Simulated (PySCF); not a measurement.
# C₅H₇FO₃: a tour of settings, part 2 of 2

PySCF 2.14.0. Atoms count from 0.

### 5 Shielding tensors: wB97X-D/ANO-RCC-VDZP

The job: settings as JSON, then the geometry in Å.

```
{"job": {"kind": "nmr", "xc": "wB97X-D", "basis": "ANO-RCC-VDZP", "pop": false}, "charge": 0, "multiplicity": 1}
C     -3.254512    -1.311017     0.944631
O     -2.453854    -0.280458     0.385813
C     -1.125265    -0.449656     0.416752
F     -0.698942    -1.596831     0.978555
C     -0.271112     0.446074    -0.070704
O      1.091416     0.238507    -0.021444
C      1.889396     1.193269    -0.542103
C      3.332159     0.798161    -0.397952
O      1.480366     2.204868    -1.043061
H     -4.281463    -0.976938     0.818309
H     -3.104553    -2.257788     0.418952
H     -3.036582    -1.449385     2.006972
H     -0.609672     1.365561    -0.521452
H      3.964452     1.570265    -0.824581
H      3.568012     0.662036     0.654687
H      3.502554    -0.147724    -0.906207
```

Level: GIAO wB97X-D/ANO-RCC-VDZP NMR shielding, non-relativistic, gas phase.

The log of the run:

```text
coarse grid: 14120 points
cycle   1  E = -519.9865038497  dE =  1.821e+00  |g| = 1.099e+00  |ddm| = 5.641e+00
cycle   2  E = -519.8497519678  dE =  1.368e-01  |g| = 1.456e+00  |ddm| = 1.816e+00
cycle   3  E = -520.2230695154  dE = -3.733e-01  |g| = 1.681e-01  |ddm| = 1.064e+00
cycle   4  E = -520.2274927326  dE = -4.423e-03  |g| = 7.997e-02  |ddm| = 1.807e-01
cycle   5  E = -520.2286774861  dE = -1.185e-03  |g| = 1.311e-02  |ddm| = 6.509e-02
cycle   6  E = -520.2287174819  dE = -4.000e-05  |g| = 4.496e-03  |ddm| = 1.638e-02
cycle   7  E = -520.2287225685  dE = -5.087e-06  |g| = 1.586e-03  |ddm| = 5.435e-03
final grid: 138872 points
cycle   8  E = -520.2219057677  dE = -1.151e-04  |g| = 6.680e-03  |ddm| = 4.644e-02
cycle   9  E = -520.2219077090  dE = -1.941e-06  |g| = 6.656e-03  |ddm| = 9.761e-03
cycle  10  E = -520.2219158031  dE = -8.094e-06  |g| = 7.565e-04  |ddm| = 4.821e-03
cycle  11  E = -520.2219159157  dE = -1.125e-07  |g| = 4.216e-04  |ddm| = 9.639e-04
cycle  12  E = -520.2219159560  dE = -4.035e-08  |g| = 1.004e-04  |ddm| = 4.510e-04
cycle  13  E = -520.2219159583  dE = -2.232e-09  |g| = 5.382e-05  |ddm| = 1.358e-04
cycle  14  E = -520.2219159590  dE = -7.452e-10  |g| = 1.087e-05  |ddm| = 7.785e-05
converged SCF energy = -520.2219159590

GIAO shielding tensors (ppm)
atom      isotropic    diamagn.    paramagn.     s11        s22        s33       span
  0 C      137.955     235.819     -97.864    111.668    117.516    184.682     73.014
  1 O      277.166     392.093    -114.927    231.477    250.032    349.989    118.511
  2 C       31.212     254.806    -223.594    -31.092     57.004     67.725     98.816
  3 F      312.237     477.024    -164.787    278.298    299.451    358.961     80.663
  4 C       87.967     255.095    -167.128     28.728     99.682    135.491    106.762
  5 O      141.622     397.018    -255.396    -41.170    225.514    240.522    281.691
  6 C       21.702     247.586    -225.883    -80.143     66.940     78.310    158.454
  7 C      169.639     242.602     -72.963    147.807    163.516    197.593     49.786
  8 O      -77.984     401.778    -479.762   -376.814   -180.981    323.844    700.658
  9 H       28.122      27.243       0.879     24.353     26.393     33.620      9.267
 10 H       28.029      28.618      -0.589     24.353     25.926     33.808      9.455
 11 H       28.033      28.342      -0.309     24.361     25.923     33.814      9.453
 12 H       24.432      35.908     -11.476     20.852     22.663     29.781      8.929
 13 H       30.055      26.298       3.757     25.980     28.773     35.412      9.432
 14 H       29.763      29.675       0.089     26.102     29.132     34.057      7.955
 15 H       29.765      30.091      -0.326     26.082     29.158     34.055      7.973
```

Run time: 1.7 min. Hardware: 1 thread of Arm Neoverse N1, shared host; peak memory 0.9 GiB.

This run: δ C6 168.9, C2 159.4, C4 102.6, C0 52.6, H12 7.45, H9 3.82 ppm (means over like atoms).

### 6 Spin-spin couplings: LC-wPBE/def2-SVP

The job, as its differences from that of step 5:

```diff
@@ -1,2 +1,2 @@
-{"job": {"kind": "nmr", "xc": "wB97X-D", "basis": "ANO-RCC-VDZP", "pop": false}, "charge": 0, "multiplicity": 1}
+{"job": {"kind": "j", "xc": "LC-wPBE", "basis": "def2-SVP", "scf": {"aux": "def2-universal-jkfit"}}, "charge": 0, "multiplicity": 1}
 C     -3.254512    -1.311017     0.944631
```

Method: LC-wPBE/def2-SVP indirect spin-spin coupling, non-relativistic, gas phase.

The log of the run:

```text
final grid: 138872 points
cycle   1  E = -519.2605974406  dE =  1.873e+00  |g| = 1.151e+00  |ddm| = 4.236e+00
cycle   2  E = -519.2074282855  dE =  5.317e-02  |g| = 1.353e+00  |ddm| = 2.019e+00
cycle   3  E = -519.5213524125  dE = -3.139e-01  |g| = 1.501e-01  |ddm| = 1.117e+00
cycle   4  E = -519.5248641160  dE = -3.512e-03  |g| = 7.665e-02  |ddm| = 1.528e-01
cycle   5  E = -519.5259557740  dE = -1.092e-03  |g| = 1.202e-02  |ddm| = 6.471e-02
cycle   6  E = -519.5260011052  dE = -4.533e-05  |g| = 4.175e-03  |ddm| = 2.039e-02
cycle   7  E = -519.5260064967  dE = -5.392e-06  |g| = 1.644e-03  |ddm| = 7.118e-03
cycle   8  E = -519.5260076359  dE = -1.139e-06  |g| = 6.588e-04  |ddm| = 3.666e-03
cycle   9  E = -519.5260077863  dE = -1.504e-07  |g| = 2.051e-04  |ddm| = 1.167e-03
cycle  10  E = -519.5260078050  dE = -1.869e-08  |g| = 7.349e-05  |ddm| = 5.024e-04
cycle  11  E = -519.5260078068  dE = -1.895e-09  |g| = 2.644e-05  |ddm| = 1.216e-04
cycle  12  E = -519.5260078071  dE = -2.663e-10  |g| = 6.149e-06  |ddm| = 4.523e-05
converged SCF energy = -519.5260078071

Indirect spin-spin couplings (Hz)
  i      j    bonds     total        FC       PSO       DSO        SD
  0 C    3 F    3     34.168    34.178    -0.510     0.117     0.384
  0 C    9 H    1    193.524   192.819    -0.047     0.751         -
  0 C   10 H    1    179.379   178.595    -0.034     0.818         -
  0 C   11 H    1    179.341   178.557    -0.034     0.818         -
  0 C   12 H    4      0.249     0.365     0.207    -0.322         -
  1 O    3 F    2     23.519    12.866     9.750     0.073     0.830
  1 O    9 H    2    -13.407   -12.664    -0.773     0.030         -
  1 O   10 H    2     -1.205    -0.648    -0.657     0.100         -
  1 O   11 H    2     -1.205    -0.647    -0.657     0.100         -
  1 O   12 H    3     -0.191    -0.157     0.047    -0.081         -
  2 C    3 F    1   -469.965  -460.670    -7.566     1.217    -2.945
  2 C    9 H    3     11.255    11.477     0.315    -0.536         -
  2 C   10 H    3      0.281     0.414    -0.140     0.007         -
  2 C   11 H    3      0.281     0.413    -0.141     0.009         -
  2 C   12 H    2      4.341     5.463    -1.044    -0.078         -
  2 C   14 H    5      0.409     0.448     0.066    -0.104         -
  2 C   15 H    5      0.400     0.438     0.065    -0.103         -
  3 F    4 C    2     68.748    75.029   -18.699    -0.075    12.492
  3 F    5 O    3      1.019     1.767     1.191    -0.107    -1.831
  3 F    6 C    4     -0.717    -0.595    -0.280    -0.190     0.347
  3 F    8 O    5     -1.295    -1.933     1.055     0.132    -0.549
  3 F    9 H    4      5.355     5.734     1.366    -1.661    -0.083
  3 F   10 H    4      2.124     1.736    -0.359     0.817    -0.070
  3 F   11 H    4      2.147     1.756    -0.350     0.813    -0.071
  3 F   12 H    3     17.478    22.100    -3.143    -2.094     0.616
  3 F   13 H    6     -0.451    -0.168     0.525    -0.751    -0.056
  3 F   14 H    6      0.293     0.455    -0.031    -0.062    -0.069
  3 F   15 H    6      0.285     0.446    -0.039    -0.053    -0.070
  4 C    9 H    4     -0.572    -0.472     0.225    -0.325         -
  4 C   10 H    4      1.077     1.186     0.169    -0.278         -
  4 C   11 H    4      1.078     1.186     0.168    -0.276         -
  4 C   12 H    1    236.753   235.905    -0.460     1.307         -
  4 C   13 H    4      2.158     2.302     0.203    -0.347         -
  4 C   14 H    4     -0.510    -0.406     0.148    -0.251         -
  4 C   15 H    4     -0.490    -0.385     0.148    -0.252         -
  5 O   12 H    2     -1.831    -1.344    -0.592     0.105         -
  5 O   13 H    3    -10.788   -10.930    -0.105     0.247         -
  5 O   14 H    3      0.032    -0.006     0.108    -0.069         -
  5 O   15 H    3     -0.009    -0.048     0.110    -0.072         -
  6 C   12 H    3      4.919     5.284    -0.492     0.127         -
  6 C   13 H    2     -7.747    -7.512    -0.313     0.078         -
  6 C   14 H    2    -12.095   -12.164    -0.054     0.123         -
  6 C   15 H    2    -12.079   -12.145    -0.057     0.122         -
  7 C   12 H    4     -0.642    -0.533     0.223    -0.332         -
  7 C   13 H    1    165.897   164.467     0.724     0.705         -
  7 C   14 H    1    158.281   156.708     0.844     0.729         -
  7 C   15 H    1    158.380   156.809     0.842     0.729         -
  8 O   12 H    4      0.768     0.541     0.480    -0.252         -
  8 O   13 H    3     -0.809    -1.243     0.409     0.026         -
  8 O   14 H    3     -2.646    -2.905    -0.003     0.262         -
  8 O   15 H    3     -2.660    -2.923    -0.001     0.264         -
  9 H   10 H    2    -12.500   -11.888     1.930    -2.542         -
  9 H   11 H    2    -12.493   -11.880     1.930    -2.543         -
  9 H   12 H    5     -0.183     0.083     0.544    -0.810         -
  9 H   13 H    8     -0.201     0.001     0.420    -0.622         -
  9 H   14 H    8     -0.192    -0.004     0.375    -0.564         -
  9 H   15 H    8     -0.193    -0.004     0.375    -0.564         -
 10 H   11 H    2    -10.843   -10.367     1.788    -2.263         -
 10 H   12 H    5     -0.927    -0.530     0.756    -1.153         -
 10 H   13 H    8     -0.200    -0.006     0.392    -0.586         -
 11 H   12 H    5     -0.927    -0.531     0.752    -1.148         -
 11 H   13 H    8     -0.200    -0.006     0.392    -0.586         -
 12 H   13 H    5     -0.450    -0.083     0.790    -1.157         -
 12 H   14 H    5     -0.267     0.121     0.821    -1.209         -
 12 H   15 H    5     -0.272     0.119     0.827    -1.218         -
 13 H   14 H    2    -13.668   -13.129     2.132    -2.671         -
 13 H   15 H    2    -13.615   -13.074     2.133    -2.674         -
 14 H   15 H    2    -17.343   -16.960     2.048    -2.430         -
```

Run time: 61 s. Hardware: 1 thread of Arm Neoverse N1, shared host; peak memory 0.86 GiB.

This basis has no tight s functions, so the Fermi-contact terms are rough.

In short: J(C2,F3) -470.0 Hz, J(C4,H12) 236.8 Hz, J(C0,H9) 184.1 Hz (means over like pairs).

### 7 Comparing the runs: spin-spin couplings

Couplings (Hz), each a mean over the pairs like the one named, with basis size and wall time:

```tsv
run	C2–F3	C4–H12	C0–H9	C7–H13	O1–F3	C0–F3	F3–H12	functions	time
HCTH407/6-311G**	-377.8	161.3	119.4	106.4	31.2	18.1	16.6	204	60 s
PBE/pcseg-1	-292.9	180.0	145.4	136.9	17.7	17.6	14.5	161	49 s
LC-wPBE/def2-SVP	-470.0	236.8	184.1	160.9	23.5	34.2	17.5	161	61 s
```

### 8 Comparing the runs: NMR shifts

Shifts (ppm) of some atoms, chosen among heavy atoms and hydrogens apart, means over like atoms, with basis size and wall time:

```tsv
run	C2	H12	H9	O8	O5	O1	F3	functions	time
LDA/pcSseg-1	170.6	7.34	4.05	454.5	244.2	100.4	-132.0	188	47 s
wB97X-D/ANO-RCC-VDZP	159.4	7.45	3.82	412.4	192.8	57.2	-122.5	161	1.7 min
```

### 9 Results

The summary covers parts 1 to 2.

| quantity | value |
| --- | --- |
| largest coupling of the table (HCTH407/6-311G**) | ¹J(C,F) C2–F3, -377.8 Hz |
| ¹³C shifts against TMS (LDA/pcSseg-1) | 170.7, 170.6, 108.6, 56.0, 22.1 ppm |
| ¹H shifts against TMS (LDA/pcSseg-1, means over atoms taken as alike) | 7.34, 4.05, 2.12 ppm |
| ¹⁷O shifts against H2O (LDA/pcSseg-1) | 454.5, 244.2, 100.4 ppm |
| ¹⁹F shifts against CFCl3 (LDA/pcSseg-1) | -132.0 ppm |
| range of J(C2,F3), mean over like pairs | -470.0 to -292.9 Hz |
| range of the shift of O5 | 192.8 to 244.2 ppm |

**Reading.** Single values in the summary come from the first sound run of each kind (HCTH407/6-311G**; LDA/pcSseg-1), which need not be the best level. Of the pairs tabulated at HCTH407/6-311G**, C2–F3 couples most strongly (-377.8 Hz; Fermi contact -368.8 Hz). Couplings across rotatable bonds belong to this one conformer; where others are populated, the observed values are averages. The most deshielded hydrogen is H12 (hydrogen on an alkene carbon bearing oxygen), at 7.34 ppm: attached to an sp2 carbon and in the plane of the double bond. At LDA/pcSseg-1: The largest span, 680 ppm, is at O8, where the paramagnetic term is -514 ppm. The coupling C2–F3, as a mean over pairs of its kind, runs from -470.0 Hz (LC-wPBE/def2-SVP) to -292.9 Hz (PBE/pcseg-1). In ppm, O5 moves most: its shift spreads over 51.4 ppm, from 192.8 (wB97X-D/ANO-RCC-VDZP) to 244.2 (LDA/pcSseg-1). Couplings from bases without tight functions are rough.
